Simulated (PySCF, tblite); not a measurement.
# C₃H₁₀ClGe₂N: geometry, infrared bands and NMR shifts

What infrared bands and NMR shifts should C₃H₁₀ClGe₂N (`C=CC[NH][GeH2][GeH2][Cl]`) show?

Computed with tblite 0.8.0 and PySCF 2.14.0, with density-fitted response routines of our own, on a single molecule in the gas phase. Atoms are numbered from 0 throughout.

## Step 1: The molecule as given

17 atoms, charge 0, multiplicity 1; geometry from: force field or distance geometry start.

Bonds of the start (Å): C0–C1 1.33, C1–C2 1.49, C2–N3 1.46, N3–Ge4 1.87, Ge4–Ge5 2.40, Ge5–Cl6 2.17, C0–H7 1.09, C0–H8 1.09, C1–H9 1.09, C2–H10 1.11, C2–H11 1.12, N3–H12 1.06, Ge4–H13 1.54, Ge4–H14 1.54, Ge5–H15 1.54, Ge5–H16 1.54.

## Step 2: Optimising the geometry with GFN2-xTB

The job: settings as JSON, then the geometry in Å.

```
{"job": {"kind": "relax", "xc": "GFN2-xTB", "basis": "xTB"}, "charge": 0, "multiplicity": 1}
C      1.980600     2.020400     0.642200
C      2.213600     0.744200     0.356900
C      1.126300    -0.206200    -0.022000
N      0.184600    -0.368500     1.080500
Ge    -1.236300    -1.462200     0.541600
Ge    -2.579000    -0.272100    -1.056600
Cl    -3.078900     1.674300    -0.247200
H      2.792600     2.691000     0.920400
H      0.966700     2.416200     0.599800
H      3.235600     0.371900     0.413900
H      1.559800    -1.183900    -0.311300
H      0.585900     0.214100    -0.908500
H      0.674500    -0.899100     1.857500
H     -2.104300    -1.824500     1.759100
H     -0.689400    -2.750100    -0.108900
H     -1.771400    -0.085000    -2.353100
H     -3.867800    -1.068600    -1.342200
```

Run with:

```bash
OMP_NUM_THREADS=1 python probes_run.py task.json out
```

This one command runs all jobs of the session in turn.

Standard output:

```text
step      E/eV     max force
  0    -621.94305    1.710
  1    -622.02807    0.757
  2    -622.07475    0.907
  3    -622.11269    0.640
  4    -622.13380    0.369
  5    -622.15347    0.404
  6    -622.16762    0.364
  7    -622.17827    0.335
  8    -622.18901    0.302
  9    -622.19920    0.255
 10    -622.20708    0.218
 11    -622.21192    0.144
 12    -622.21462    0.136
 13    -622.21660    0.102
 14    -622.21852    0.109
 15    -622.22011    0.096
 16    -622.22149    0.089
 17    -622.22291    0.141
 18    -622.22453    0.155
 19    -622.22630    0.110
 20    -622.22817    0.107
 21    -622.23034    0.134
 22    -622.23308    0.160
 23    -622.23610    0.154
 24    -622.23865    0.129
 25    -622.24053    0.108
 26    -622.24221    0.109
 27    -622.24402    0.126
 28    -622.24581    0.095
 29    -622.24732    0.096
 30    -622.24866    0.100
 31    -622.25009    0.096
 32    -622.25164    0.098
 33    -622.25317    0.102
 34    -622.25453    0.108
 35    -622.25572    0.113
 36    -622.25694    0.113
 37    -622.25836    0.150
 38    -622.25983    0.139
 39    -622.26112    0.094
 40    -622.26223    0.082
 41    -622.26331    0.114
 42    -622.26449    0.129
 43    -622.26580    0.103
 44    -622.26707    0.068
 45    -622.26839    0.108
 46    -622.27012    0.137
 47    -622.27217    0.142
 48    -622.27357    0.109
 49    -622.27486    0.081
 50    -622.27563    0.053
 51    -622.27675    0.081
 52    -622.27751    0.077
 53    -622.27861    0.089
 54    -622.27946    0.080
 55    -622.28052    0.092
 56    -622.28181    0.110
 57    -622.28334    0.095
 58    -622.28451    0.082
 59    -622.28512    0.076
 60    -622.28585    0.068
 61    -622.28666    0.066
 62    -622.28825    0.098
 63    -622.28944    0.100
 64    -622.29084    0.069
 65    -622.29168    0.058
 66    -622.29218    0.055
 67    -622.29266    0.055
 68    -622.29331    0.057
 69    -622.29415    0.067
 70    -622.29496    0.081
 71    -622.29590    0.070
 72    -622.29680    0.065
 73    -622.29757    0.064
 74    -622.29820    0.053
 75    -622.29887    0.074
 76    -622.29970    0.084
 77    -622.30053    0.095
 78    -622.30116    0.056
 79    -622.30155    0.040
 80    -622.30181    0.038
 81    -622.30221    0.055
 82    -622.30284    0.072
 83    -622.30365    0.076
 84    -622.30440    0.065
 85    -622.30503    0.066
 86    -622.30563    0.069
 87    -622.30641    0.078
 88    -622.30731    0.133
 89    -622.30935    0.132
 90    -622.31358    0.206
 91    -622.31838    0.241
 92    -622.32170    0.153
 93    -622.32126    0.362
 94    -622.32943    0.135
 95    -622.33305    0.143
 96    -622.33785    0.247
 97    -622.34137    0.155
 98    -622.34431    0.125
 99    -622.34615    0.107
100    -622.34816    0.099
101    -622.35063    0.118
102    -622.35311    0.133
103    -622.35584    0.144
104    -622.35861    0.141
105    -622.36212    0.158
106    -622.36715    0.202
107    -622.37278    0.189
108    -622.37726    0.202
109    -622.38087    0.159
110    -622.38406    0.213
111    -622.38511    0.278
112    -622.39057    0.171
113    -622.39389    0.111
114    -622.39840    0.113
115    -622.40153    0.122
116    -622.40365    0.076
117    -622.40453    0.064
118    -622.40526    0.074
119    -622.40625    0.162
120    -622.40798    0.099
121    -622.41024    0.088
122    -622.41195    0.084
123    -622.41334    0.067
124    -622.41465    0.081
125    -622.41555    0.070
126    -622.41639    0.073
127    -622.41707    0.054
128    -622.41756    0.046
129    -622.41790    0.046
130    -622.41811    0.034
131    -622.41825    0.020
132    -622.41836    0.023
133    -622.41846    0.025
134    -622.41857    0.026
135    -622.41869    0.030
136    -622.41884    0.033
137    -622.41901    0.035
138    -622.41917    0.032
139    -622.41928    0.020
140    -622.41937    0.027
141    -622.41951    0.033
142    -622.41974    0.042
143    -622.42013    0.072
144    -622.42066    0.098
145    -622.42129    0.100
146    -622.42200    0.079
147    -622.42258    0.051
148    -622.42306    0.045
149    -622.42352    0.052
150    -622.42400    0.073
151    -622.42427    0.096
152    -622.42513    0.078
153    -622.42596    0.056
154    -622.42746    0.162
155    -622.42824    0.204
156    -622.42913    0.063
157    -622.42978    0.067
158    -622.43018    0.047
159    -622.43047    0.030
160    -622.43061    0.028
161    -622.43091    0.029
162    -622.43115    0.044
163    -622.43138    0.042
164    -622.43155    0.032
165    -622.43164    0.022
166    -622.43171    0.017
167    -622.43175    0.015
168    -622.43177    0.009
```

Hardware: 1 thread of Intel Xeon at 2.50GHz, shared host.

The steps of the relaxation: (not every step is listed)

```csv
step,energy from step 0 (eV),largest force (eV/Å)
0,0.0000,1.7097
1,-0.0850,0.7568
2,-0.1317,0.9067
3,-0.1696,0.6401
4,-0.1907,0.3694
5,-0.2104,0.4041
6,-0.2246,0.3643
7,-0.2352,0.3350
8,-0.2460,0.3022
23,-0.2930,0.1542
38,-0.3168,0.1387
53,-0.3356,0.0888
68,-0.3503,0.0565
83,-0.3606,0.0755
98,-0.4013,0.1247
113,-0.4508,0.1113
128,-0.4745,0.0462
143,-0.4771,0.0722
158,-0.4871,0.0471
163,-0.4883,0.0422
164,-0.4885,0.0316
165,-0.4886,0.0215
166,-0.4887,0.0168
167,-0.4887,0.0151
168,-0.4887,0.0087
```

Distances of close pairs at the start and the end, largest changes first:

| bond | before (Å) | after (Å) | change (Å) |
| --- | --- | --- | --- |
| Ge5–Cl6 | 2.166 | 2.107 | -0.060 |
| N3–Ge4 | 1.872 | 1.824 | -0.048 |
| N3–H12 | 1.061 | 1.013 | -0.048 |
| Ge4–H14 | 1.543 | 1.510 | -0.033 |
| C2–H11 | 1.120 | 1.096 | -0.024 |
| Ge5–H16 | 1.542 | 1.523 | -0.018 |
| Ge5–H15 | 1.539 | 1.526 | -0.013 |
| C2–H10 | 1.108 | 1.096 | -0.012 |

The end geometry stands in the next job.

## Step 3: Harmonic vibrations with GFN2-xTB

The job: settings as JSON, then the geometry in Å.

```
{"job": {"kind": "ir", "xc": "GFN2-xTB", "basis": "xTB"}, "charge": 0, "multiplicity": 1}
C      1.215277     1.808561     0.830450
C      1.818963     0.653212     0.621218
C      1.387953    -0.324140    -0.430596
N      0.644321    -1.445407     0.137407
Ge    -1.028268    -1.147806     0.801812
Ge    -2.290787    -0.107365    -0.957139
Cl    -2.581017     1.956067    -0.646437
H      1.508806     2.474552     1.624355
H      0.403570     2.141127     0.201364
H      2.628568     0.323034     1.260142
H      2.255002    -0.716281    -0.973406
H      0.725135     0.176712    -1.145345
H      1.245783    -1.999446     0.734780
H     -1.075079    -0.347519     2.101657
H     -1.502574    -2.536211     1.158323
H     -1.671350    -0.221747    -2.346967
H     -3.691302    -0.675312    -1.149552
```

Standard output:

```text
mode    cm-1     km/mol
  1      22.2      0.56
  2      37.4      0.21
  3      60.3      0.21
  4      83.0      0.81
  5      97.8      2.05
  6     113.6      0.89
  7     235.6      0.60
  8     254.2     11.11
  9     333.2      2.98
 10     351.6     31.36
 11     374.8     61.37
 12     394.1     29.62
 13     425.7      3.72
 14     504.9    144.13
 15     583.6    343.19
 16     593.2     53.78
 17     613.7     37.87
 18     631.3    457.00
 19     696.5     66.16
 20     704.0     77.33
 21     811.0    393.30
 22     864.0    106.02
 23     898.0      9.77
 24     912.8      5.82
 25     965.4      1.79
 26    1012.3     21.31
 27    1070.1     63.95
 28    1081.4      7.56
 29    1193.7      8.76
 30    1267.0      2.42
 31    1293.3      3.16
 32    1333.3     18.31
 33    1406.7      0.92
 34    1463.8      1.75
 35    1707.6      2.30
 36    1756.7     37.91
 37    1783.8    671.69
 38    1839.4    539.56
 39    1928.4    537.53
 40    2918.3     62.92
 41    2923.8     47.36
 42    3047.0     40.53
 43    3082.2     18.34
 44    3119.6     42.80
 45    3373.4      6.30
```

Hardware: 1 thread of Intel Xeon at 2.50GHz, shared host.

The strongest bands and the atoms that carry them (share of the mass-weighted mode):

```csv
cm⁻¹,km/mol,atoms
505,144.1,"N3 41 %, H12 25 %, Ge4 11 %"
584,343.2,"H13 47 %, H15 39 %"
631,457.0,"H14 36 %, H16 31 %, H12 11 %"
811,393.3,"H14 38 %, H13 29 %, H15 16 %, H16 15 %"
864,106.0,"H15 35 %, H16 32 %, H13 17 %, H14 14 %"
1784,671.7,"H13 61 %, H15 22 %, H16 14 %"
1839,539.6,"H16 63 %, H15 35 %"
1928,537.5,H14 94 %
```

## Step 4: Nuclear shieldings: PBE0/pcSseg-1

The job, as its differences from that of step 3:

```diff
@@ -1,2 +1,2 @@
-{"job": {"kind": "ir", "xc": "GFN2-xTB", "basis": "xTB"}, "charge": 0, "multiplicity": 1}
+{"job": {"kind": "nmr", "xc": "PBE0", "basis": "pcSseg-1"}, "charge": 0, "multiplicity": 1}
 C      1.215277     1.808561     0.830450
```

Method: GIAO PBE0/pcSseg-1 NMR shielding, non-relativistic, gas phase.

Standard output:

```text
coarse grid: 66528 points
cycle   1  E = -4787.8151177290  dE = -6.772e-01  |g| = 1.264e+00  |ddm| = 3.884e+00
cycle   2  E = -4787.7387439174  dE =  7.637e-02  |g| = 1.348e+00  |ddm| = 1.455e+00
cycle   3  E = -4787.9379912451  dE = -1.992e-01  |g| = 1.804e-01  |ddm| = 9.780e-01
cycle   4  E = -4787.9432458797  dE = -5.255e-03  |g| = 8.628e-02  |ddm| = 2.065e-01
cycle   5  E = -4787.9447695577  dE = -1.524e-03  |g| = 1.367e-02  |ddm| = 8.011e-02
cycle   6  E = -4787.9448145146  dE = -4.496e-05  |g| = 4.318e-03  |ddm| = 1.684e-02
cycle   7  E = -4787.9448185568  dE = -4.042e-06  |g| = 1.536e-03  |ddm| = 4.274e-03
final grid: 136160 points
cycle   8  E = -4787.9448062156  dE =  7.982e-07  |g| = 2.405e-03  |ddm| = 3.526e-03
cycle   9  E = -4787.9448035802  dE =  2.635e-06  |g| = 4.038e-03  |ddm| = 4.969e-03
cycle  10  E = -4787.9448076724  dE = -4.092e-06  |g| = 2.422e-04  |ddm| = 3.037e-03
cycle  11  E = -4787.9448076880  dE = -1.558e-08  |g| = 4.919e-05  |ddm| = 2.847e-04
cycle  12  E = -4787.9448076883  dE = -3.884e-10  |g| = 9.044e-06  |ddm| = 3.967e-05
converged SCF energy = -4787.9448076883

GIAO shielding tensors (ppm)
atom      isotropic    diamagn.    paramagn.     s11        s22        s33       span
  0 C       62.620     255.787    -193.167    -45.597     74.420    159.036    204.634
  1 C       42.227     259.592    -217.365    -78.083     50.487    154.277    232.360
  2 C      131.049     246.093    -115.045    112.878    133.580    146.689     33.811
  3 N      236.252     324.915     -88.662    204.291    225.572    278.895     74.604
  4 Ge    1450.536    2755.714   -1305.178   1305.534   1427.908   1618.167    312.633
  5 Ge    1424.381    2754.816   -1330.435   1255.867   1369.663   1647.613    391.746
  6 Cl    1069.487    1148.742     -79.256    990.248   1100.471   1117.741    127.493
  7 H       26.259      29.296      -3.037     23.725     25.857     29.194      5.469
  8 H       26.138      32.788      -6.650     22.017     27.351     29.045      7.028
  9 H       25.754      31.503      -5.749     22.674     26.919     27.668      4.994
 10 H       27.734      30.038      -2.304     22.939     25.996     34.266     11.327
 11 H       28.570      32.693      -4.123     24.671     29.028     32.010      7.339
 12 H       31.818      33.496      -1.678     21.585     29.856     44.012     22.427
 13 H       26.430      29.261      -2.831     20.371     21.841     37.080     16.709
 14 H       27.071      28.864      -1.792     19.971     22.122     39.122     19.151
 15 H       26.064      28.163      -2.099     19.748     21.570     36.875     17.127
 16 H       26.286      27.191      -0.906     18.399     22.053     38.406     20.006
```

Wall time 2.2 min (1 thread of Intel Xeon at 2.50GHz, shared host); peak memory 1.1 GiB.

The references, computed at this level on geometries of the same kind, shield at (ppm): 1H TMS 31.72, 13C TMS 186.9, 15N NH3 267.7, 73Ge GeMe4 1331, 35Cl HCl 950. Their shielding less the atom's gives the shift. The references are single molecules in the gas phase, so shifts against H2O, NH3, PH3, H3PO4 or CFCl3 are not on the usual liquid scales and can be off by tens of ppm. Atoms listed in one row are averaged.

```
   atoms                                 environment  σ (ppm)  δ (ppm)
      C1                                   alkene CH     42.2    144.7
      C0                        terminal =CH2 carbon     62.6    124.3
      C2                 allylic sp3 CH2 bonded to N    131.0     55.9
      H9                    hydrogen on an alkene CH    25.75     5.96
      H8          hydrogen on a terminal =CH2 carbon    26.14     5.58
H15, H16    hydrogen on a germanium bonded to Cl, Ge    26.17     5.54
      H7          hydrogen on a terminal =CH2 carbon    26.26     5.46
H13, H14     hydrogen on a germanium bonded to Ge, N    26.75     4.97
H10, H11  hydrogen on an allylic sp3 CH2 bonded to N    28.15     3.57
     H12      hydrogen on a nitrogen bonded to C, Ge    31.82    -0.10
      N3                 nitrogen bonded to C, Ge, H    236.3     31.5
     Ge5             germanium bonded to Cl, Ge, 2 H     1424      -93
     Ge4              germanium bonded to Ge, N, 2 H     1451     -120
     Cl6                       chlorine bonded to Ge     1069     -120
```

Charges from the same density, by scheme (e):

```
atoms  Mulliken    IAO  Hirshfeld  ESP fit
   C0     -0.16  -0.32      -0.10    -0.46
   C1     -0.25  -0.15      -0.05    -0.14
   C2      0.00  -0.15      -0.03     0.03
   N3     -0.71  -0.63      -0.25    -0.76
  Ge4      0.40   0.50       0.29     0.43
  Ge5      0.19   0.42       0.26     0.11
  Cl6     -0.33  -0.32      -0.15    -0.19
```

Mayer bond orders: C0–C1 1.96, C1–C2 1.02, C2–N3 0.97, N3–Ge4 0.90, Ge4–Ge5 0.91, Ge5–Cl6 0.93.

## Step 5: Summary of results

| quantity | value |
| --- | --- |
| strongest single infrared mode (GFN2-xTB) | 1784 cm⁻¹, 672 km/mol |
| zero-point energy (GFN2-xTB) | 71.7 kcal/mol |
| 13C shifts against TMS (PBE0/pcSseg-1) | 144.7, 124.3, 55.9 ppm |
| 1H shifts against TMS (PBE0/pcSseg-1, means over atoms taken as alike) | 5.96, 5.58, 5.54, 5.46, 4.97, 3.57, -0.10 ppm |
| 15N shifts against NH3 (PBE0/pcSseg-1) | 31.5 ppm |
| 73Ge shifts against GeMe4 (PBE0/pcSseg-1) | -93, -120 ppm |
| 35Cl shifts against HCl (PBE0/pcSseg-1) | -120 ppm |

Relaxing lowered the energy by 0.489 eV in 168 steps; the close pair that moved most is Ge5–Cl6, from 2.166 to 2.107 Å. All 45 modes are real, so the xTB geometry is a minimum. The strongest single mode, at 1784 cm⁻¹, moves mainly H13. Unscaled tight-binding wavenumbers are off by several per cent, some by more. Its intensities can rank the bands wrongly. C1 (alkene CH) lies farthest downfield among carbon, at 144.7 ppm; as expected for a trigonal carbon in a double bond. The most deshielded hydrogen is H9 (hydrogen on an alkene CH), at 5.96 ppm: olefinic region. At PBE0/pcSseg-1: The widest tensor belongs to Ge5: span 392 ppm, with a paramagnetic part of -1330 ppm. Spin-orbit coupling is left out, which matters for shieldings and couplings at and beside the heavy atoms.
